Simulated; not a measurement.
# MgWCl4O: a trial structure relaxed, part 4 of 4

Aim: relax MgWCl4O from this start, LiSiBO4 type (I-4, No. 82), and see where it ends.

DFT PBE, scalar-relativistic, plane waves, PAW.

## 6. Changed: dispersion d4

The input, input.yaml:

```yaml
crystal:
  lattice:
    - [-3.0543842892, 3.0543842892, 4.9346860557]
    - [3.0543842892, -3.0543842892, 4.9346860557]
    - [3.0543842892, 3.0543842892, -4.9346860557]
  atoms:
    - { symbol: Mg, position: [0.0, 0.0, 0.0] }
    - { symbol: W, position: [0.5, 0.5, 0.0], spin: 2.04 }
    - { symbol: Cl, position: [0.2904888109, 0.3977798037, 0.5023830541] }
    - { symbol: Cl, position: [0.6022201963, 0.1046032504, 0.8927090071] }
    - { symbol: Cl, position: [0.8953967496, 0.7881057567, 0.4976169459] }
    - { symbol: Cl, position: [0.2118942433, 0.7095111891, 0.1072909929] }
    - { symbol: O, position: [0.75, 0.25, 0.5], spin: -1.56 }
basis:
  ecutwfc: 420
kpoints:
  mp_grid: { grid: [8, 8, 8] }
hamiltonian:
  xc: pbe
  dispersion: d4
scf:
  occupations: { method: gaussian, width: 0.01 }
output:
  forces: true
  eigenvalues: true
  stress: true
magnetization:
  spin_polarized: true
```

The run is started by

```
$ dft run input.yaml --threads 1 --pin off --max-ram 2560MiB --backend cpu --events-out ev --progress --plain --runs-dir out
```

What it wrote:

```text
Warning: RAYON_NUM_THREADS=1 ignored (pool sized by the plan → 1); use --threads N
Engine: dft, x86_64-unknown-linux-gnu
Pseudopotentials: kind: paw
Pseudopotential: Mg, paw, valence charge 10, recommended cutoff 420 eV (normal), Mg.paw
Pseudopotential: W, paw, valence charge 14, recommended cutoff 420 eV (normal), W.paw
Pseudopotential: Cl, paw, valence charge 7, recommended cutoff 420 eV (normal), Cl.paw
Pseudopotential: O, paw, valence charge 6, recommended cutoff 420 eV (normal), O.paw
Functional definition: PBE
  parameter kappa = 0.804
  parameter beta = 0.06672455060314922
  exchange = pbe_x(kappa = kappa, mu = beta*pi^2/3)
  correlation = pbe_c(beta = beta)
Crystal: 7 atoms, lattice volume = 184.148 Å³
Basis set: ecut = 420 eV, 3585 PW (Γ), exchange–correlation on 90×90×90 points (8 copies of the dense FFT grid, shifted against one another)
Bands: 38, of which v1, the nominal top of the filled ones, is band 29 counted from 1 (28 counted from 0)
Symmetry: 4 space group operations
Space group: I-4 (ITA 82), of the structure as read, at distance tolerance 5.7e-5 Å
Magnetic group: BNS 82.39 (UNI 699), of the structure as read, at distance tolerance 5.7e-5 Å
k-points: 78 of 512 (time reversal used)
Non-local potential: Mg, projectors of the file, l = 0: 3, l = 1: 2, l = 2: 1
Non-local potential: W, projectors of the file, l = 0: 3, l = 1: 2, l = 2: 2, l = 3: 1
Non-local potential: Cl, projectors of the file, l = 0: 2, l = 1: 2, l = 2: 2
Non-local potential: O, projectors of the file, l = 0: 2, l = 1: 2, l = 2: 1
PAW form: soft (Blöchl's): semilocal exchange-correlation on the pseudo side does not see the compensation charge
PAW one-centre angular grid: Mg, 110 points (default); XC on 64 Gauss nodes
PAW one-centre angular grid: W, 590 points (default); XC on 64 Gauss nodes
PAW one-centre angular grid: Cl, 110 points (default); XC on 64 Gauss nodes
PAW one-centre angular grid: O, 110 points (default); XC on 64 Gauss nodes
Starting moments: Σ|m| = 3.6 μB on 2 of 7 sites
Initial wavefunctions: pseudopotential atomic-orbital guess
Functional: x = pbe(κ = 0.804, μ = 0.2195149727645171), c = pbe(β = 0.06672455060314922)
SCF iter   1: F=—  HF=-17194.231522 eV  |F-HF|=—  |Δ(HF+E_count)|=         —  Δρ=3.31e-2 (↑3.31e-2 ↓2.19e-2)  dr2=3.91e0  dr2_m=5.00e-1  M=1.857 μB ∫|m|=5.378 μB  β_m=0.30  ethr=3.10e-3  ⟨swp⟩=7.3  Hψ=27281  notcnv=0
Mixer restart at iter 1: flushing history
preconditioner: auto → Kerker (q_TF=auto, 2.250 Å⁻¹)  [metal: Δε(μ)=0.001 eV  Ē_g=9.983 eV  σ=0.010 eV  W_gap=0.08  n_scr=34 (ndim 8)  ℏωp=17.7 eV  f_vac=0.047  D(μ)=5.87/eV (n_scr^D=50)]
spin=Collinear: Kerker preconditioning applied to the charge; magnetization (m = ρ↑ − ρ↓) channel mixes plain (no charge-response kernel on spin).
SCF iter   2: F=—  HF=-17193.853629 eV  |F-HF|=—  |Δ(HF+E_count)|=   3.78e-1  Δρ=2.38e-2 (↑2.38e-2 ↓1.45e-2)  dr2=1.63e0  dr2_m=3.23e-1  M=2.000 μB ∫|m|=5.377 μB  β_m=0.54  ethr=3.10e-3  ⟨swp⟩=2.0  Hψ=10350  notcnv=0  defer=569
preconditioner: auto → Resta (q_TF=auto, 2.250 Å⁻¹)  ε∞=4.1  [insulator: Δε(μ)=0.019 eV  Ē_g=10.006 eV  σ=0.010 eV  W_gap=0.64  n_scr=34 (ndim 8)  ℏωp=17.7 eV  f_vac=0.043  D(μ)=2.34/eV (n_scr^D=14)  ε∞_Penn≈4.1]
spin=Collinear: Resta preconditioning applied to the charge; magnetization (m = ρ↑ − ρ↓) channel mixes plain (no charge-response kernel on spin).
SCF iter   3: F=—  HF=-17193.848728 eV  |F-HF|=—  |Δ(HF+E_count)|=   4.90e-3  Δρ=1.06e-2 (↑1.06e-2 ↓3.86e-3)  dr2=1.87e-1  dr2_m=5.42e-2  M=2.000 μB ∫|m|=5.139 μB  β_m=0.73  ethr=2.81e-3  ⟨swp⟩=3.0  Hψ=11829  notcnv=0  defer=560
SCF iter   4: F=—  HF=-17193.956724 eV  |F-HF|=—  |Δ(HF+E_count)|=   1.08e-1  Δρ=2.50e-3 (↑2.50e-3 ↓1.32e-3)  dr2=3.02e-2  dr2_m=3.68e-3  M=2.000 μB ∫|m|=5.038 μB  β_m=0.84  ethr=3.22e-4  ⟨swp⟩=2.3  Hψ=10540  notcnv=0  defer=568
SCF iter   5: F=—  HF=-17193.961939 eV  |F-HF|=—  |Δ(HF+E_count)|=   5.21e-3  Δρ=9.54e-4 (↑9.54e-4 ↓7.01e-4)  dr2=4.97e-3  dr2_m=2.96e-4  M=2.000 μB ∫|m|=5.057 μB  β_m=0.90  ethr=5.21e-5  ⟨swp⟩=2.3  Hψ=9886  notcnv=0  defer=568
SCF iter   6: F=—  HF=-17193.964870 eV  |F-HF|=—  |Δ(HF+E_count)|=   2.93e-3  Δρ=7.62e-4 (↑7.62e-4 ↓2.32e-4)  dr2=1.77e-3  dr2_m=3.04e-4  M=2.000 μB ∫|m|=5.083 μB  β_m=0.95  ethr=8.57e-6  ⟨swp⟩=3.0  Hψ=13005  notcnv=0  defer=576
SCF iter   7: F=—  HF=-17193.965640 eV  |F-HF|=—  |Δ(HF+E_count)|=   7.70e-4  Δρ=2.34e-4 (↑2.34e-4 ↓9.67e-5)  dr2=1.92e-4  dr2_m=2.01e-5  M=2.000 μB ∫|m|=5.081 μB  β_m=0.97  ethr=3.05e-6  ⟨swp⟩=2.5  Hψ=10718  notcnv=0  defer=576
SCF iter   8: F=—  HF=-17193.965783 eV  |F-HF|=—  |Δ(HF+E_count)|=   1.43e-4  Δρ=2.46e-4 (↑2.46e-4 ↓4.41e-5)  dr2=1.56e-4  dr2_m=2.79e-5  M=2.000 μB ∫|m|=5.073 μB  β_m=0.99  ethr=3.31e-7  ⟨swp⟩=2.0  Hψ=11218  notcnv=0  defer=576
SCF iter   9: F=—  HF=-17193.965830 eV  |F-HF|=—  |Δ(HF+E_count)|=   4.74e-5  Δρ=9.27e-5 (↑9.27e-5 ↓2.65e-5)  dr2=2.23e-5  dr2_m=3.61e-6  M=2.000 μB ∫|m|=5.074 μB  β_m=0.99  ethr=2.70e-7  ⟨swp⟩=2.0  Hψ=7905  notcnv=0  defer=576
SCF iter  10: F=—  HF=-17193.965831 eV  |F-HF|=—  |Δ(HF+E_count)|=   8.81e-7  Δρ=2.98e-5 (↑2.98e-5 ↓6.17e-6)  dr2=2.71e-6  dr2_m=4.02e-7  M=2.000 μB ∫|m|=5.074 μB  β_m=0.99  ethr=3.85e-8  ⟨swp⟩=2.1  Hψ=8256  notcnv=0  defer=576
SCF iter  11: F=—  HF=-17193.965832 eV  |F-HF|=—  |Δ(HF+E_count)|=   6.71e-7  Δρ=1.94e-6 (↑1.66e-6 ↓1.94e-6)  dr2=1.34e-8  dr2_m=1.73e-9  M=2.000 μB ∫|m|=5.074 μB  β_m=1.00  ethr=4.67e-9  ⟨swp⟩=2.0  Hψ=8697  notcnv=0  defer=576
SCF iter  12: F=-17193.965832 eV  HF=-17193.965832 eV  |F-HF|=4.18e-8  |Δ(HF+E_count)|=   1.64e-8  Δρ=3.62e-6 (↑3.62e-6 ↓6.01e-7)  dr2=5.08e-8  dr2_m=4.28e-9  M=2.000 μB ∫|m|=5.074 μB  ethr=2.31e-11  ⟨swp⟩=9.9  Hψ=25950  notcnv=0
SCF 1 converged in 12 iterations: F = -17193.965832 eV  dr2 = 5.08e-8
SCF converged after 12 iterations
Magnetization: 2.0000 μB (30.0000 up, 28.0000 down)
Absolute magnetization: 5.0714 μB (∫|ρ↑−ρ↓|, with the PAW one-centre terms)
Spin contamination: 1.4605 ħ² per cell (⟨S²⟩ above its minimum at these occupations)
Per-site moments (μB) at R_I (Å): [(0.034532936074303223, 0.990464136280228), (1.8539349033008974, 0.9827957342424525), (0.028174646801211567, 0.9827957342424526), (0.028174646801211647, 0.9827957342424528), (0.028174646801211452, 0.9827957342424525), (0.028174646801211713, 0.9827957342424525), (-1.4249813788382777, 1.256879345705106)]
Free energy (F): -17193.965832 eV
Harris-Foulkes:  -17193.965832 eV  (|F-HF|=4.18e-8)
Internal energy: -17193.965832 eV  (E = F + TS)
E sigma→0 (E₀):  -17193.965832 eV
Entropy (-TS):   -0.000000 eV (-0.000 meV/atom)
Fermi energy:    4.206744 eV
--- Per-component energies (eV) ---
  E_band       = -844.382315
  E_kinetic    = 1336.951249
  E_local      = -4936.556523  (includes V_loc(G=0)·N_el)
  E_nonlocal   = 262.894947
  E_hartree    = 1759.922821
  E_xc         = -791.630300
  E_vxc        = -849.401322  (∫ρ·V_xc dr)
  E_paw        = -11651.176175  (= ΣΔE_a)
  E_vpaw       = -178.120250  (= ΣTr[D̂ρ^β])
  E_aug_tail   = 0.002556  (compensation charges beyond the density's cutoff)
  E_ewald      = -3173.102137
  E_disp       = -1.272269  (pairwise vdW)
  E_smearing   = -0.000000  (= −TS)
  E_closure    = 0.000000  (closes the sum)
  Σ components = -17193.965832   (vs F -17193.965832, Δ=0.00e0)
--- Forces (eV/Å), atoms counted from 1 ---
  atom   1  Mg     0.00000000    -0.00000000     0.00000000
  atom   2  W      0.00000000    -0.00000000     0.00000000
  atom   3  Cl    -0.00325223    -0.01617594     0.01032303
  atom   4  Cl    -0.01617594     0.00325223    -0.01032303
  atom   5  Cl     0.00325223     0.01617594     0.01032303
  atom   6  Cl     0.01617594    -0.00325223    -0.01032303
  atom   7  O     -0.00000000     0.00000000     0.00000000
  max |Σ_I F_I| component: 3.47e-17 eV/Å
--- Stress (GPa, compression-positive) ---
       -1.262078      -0.000001       0.000000
        0.000001      -1.262078       0.000000
        0.000000       0.000000      -1.336361
  P = ⅓ Tr σ = -1.2868 GPa (-12.868 kbar)
--- Band table (eV; the first three rows and the last of 156) ---
  k-point 0 ↑: bands = ["-72.9375", "-70.8698", "-39.7492", "-39.6669", "-39.6669", "-35.3880", "-35.3880", "-35.2589", "-12.5998", "-12.0298", "-11.9780", "-11.9780", "-10.5687", "-2.6493", "-1.8037", "-1.6138", "-1.6138", "-1.3894", "-1.1304", "-0.1226", "-0.1226", "-0.0030", "0.2897", "0.4484", "0.4484", "3.1004", "3.5402", "3.8809", "4.1795", "4.1795", "4.3811", "4.3811", "5.2408", "5.8435", "8.3503", "9.6379", "9.7669", "10.0362"]
  k-point 1 ↑: bands = ["-72.9375", "-70.8698", "-39.7492", "-39.6669", "-39.6669", "-35.3880", "-35.3880", "-35.2589", "-12.5615", "-12.0573", "-11.9989", "-11.9733", "-10.5689", "-2.6156", "-1.8640", "-1.6817", "-1.6160", "-1.2873", "-0.9974", "-0.2938", "-0.1742", "-0.0146", "0.2013", "0.4178", "0.6644", "3.1069", "3.5668", "3.8725", "4.1022", "4.1624", "4.3359", "4.3809", "5.3184", "6.1090", "8.4532", "9.1373", "9.7030", "9.9791"]
  k-point 2 ↑: bands = ["-72.9375", "-70.8698", "-39.7492", "-39.6669", "-39.6669", "-35.3880", "-35.3880", "-35.2589", "-12.4568", "-12.1077", "-12.0471", "-11.9906", "-10.5708", "-2.5511", "-2.1067", "-1.6190", "-1.5799", "-1.0993", "-0.7666", "-0.6012", "-0.2886", "-0.0495", "0.2325", "0.3910", "0.7957", "3.1328", "3.6189", "3.8134", "3.9992", "4.1057", "4.2957", "4.4072", "5.4528", "6.7226", "8.1165", "8.8521", "9.7344", "9.9923"]
  k-point 77 ↓: bands = ["-72.9184", "-69.7136", "-39.7273", "-39.6457", "-39.6457", "-33.9484", "-33.9484", "-33.4355", "-13.0409", "-12.4231", "-12.0331", "-11.9353", "-11.9353", "-2.5252", "-1.6435", "-1.3069", "-1.3069", "-1.0977", "-0.5308", "-0.2462", "0.1012", "0.1012", "0.4088", "0.4088", "0.4387", "1.6257", "1.6257", "2.7342", "5.1906", "5.3602", "5.8412", "5.8412", "6.5463", "7.4308", "8.3315", "9.3845", "9.3845", "10.3105"]
```

Run time: 2.2 min. Hardware: 1 thread of Intel Xeon Platinum 8259CL at 2.50GHz (Skylake/Cascade Lake), shared host; peak memory 1 GiB.

| run | ending | energy change | pressure (GPa) | gap (eV) | abs. moment (μB) | force (eV/Å) | cycles | time |
| --- | --- | --- | --- | --- | --- | --- | --- | --- |
| step 5 | converged | 0 | 0.0 | 0.05 | 5.07 | 0.01 | - | 4.4 min |
| variant | converged | -181.8 meV/atom (offset of the dispersion model) | -1.3 | 0.05 | 5.07 | 0.02 | 12 | 2.2 min |

Changing the dispersion term moves the energy by -181.8 meV/atom, and the pressure goes from 0.0 to -1.3 GPa. The dispersion term adds attraction between atoms and pulls the pressure down.

## 7. Results

What follows sums up all 4 parts. Changes of volume or cell count from the first structure of part 1.

Formation energies count from the elements, computed with the same settings in runs not shown here.

```
                          quantity                                                                      value
               cell (conventional)  a = 6.109 Å, b = 6.109 Å, c = 9.869 Å, α = 90.00°, β = 90.00°, γ = 90.00°
                       space group                                                               I-4 (No. 82)
                            volume                                                              26.31 Å³/atom
                   gap on the mesh                                                                    0.05 eV
formation energy from the elements                                                             -0.189 eV/atom
                    largest moment                                                                    1.85 μB
```

In words: The space group stayed I-4, and from the first guess the volume went from 26.76 to 26.31 Å³/atom. With -0.19 eV/atom it lies under the elements, which doesn't yet make it stable against other compounds of them. Spin-orbit coupling is left out, which matters for the bands of W.
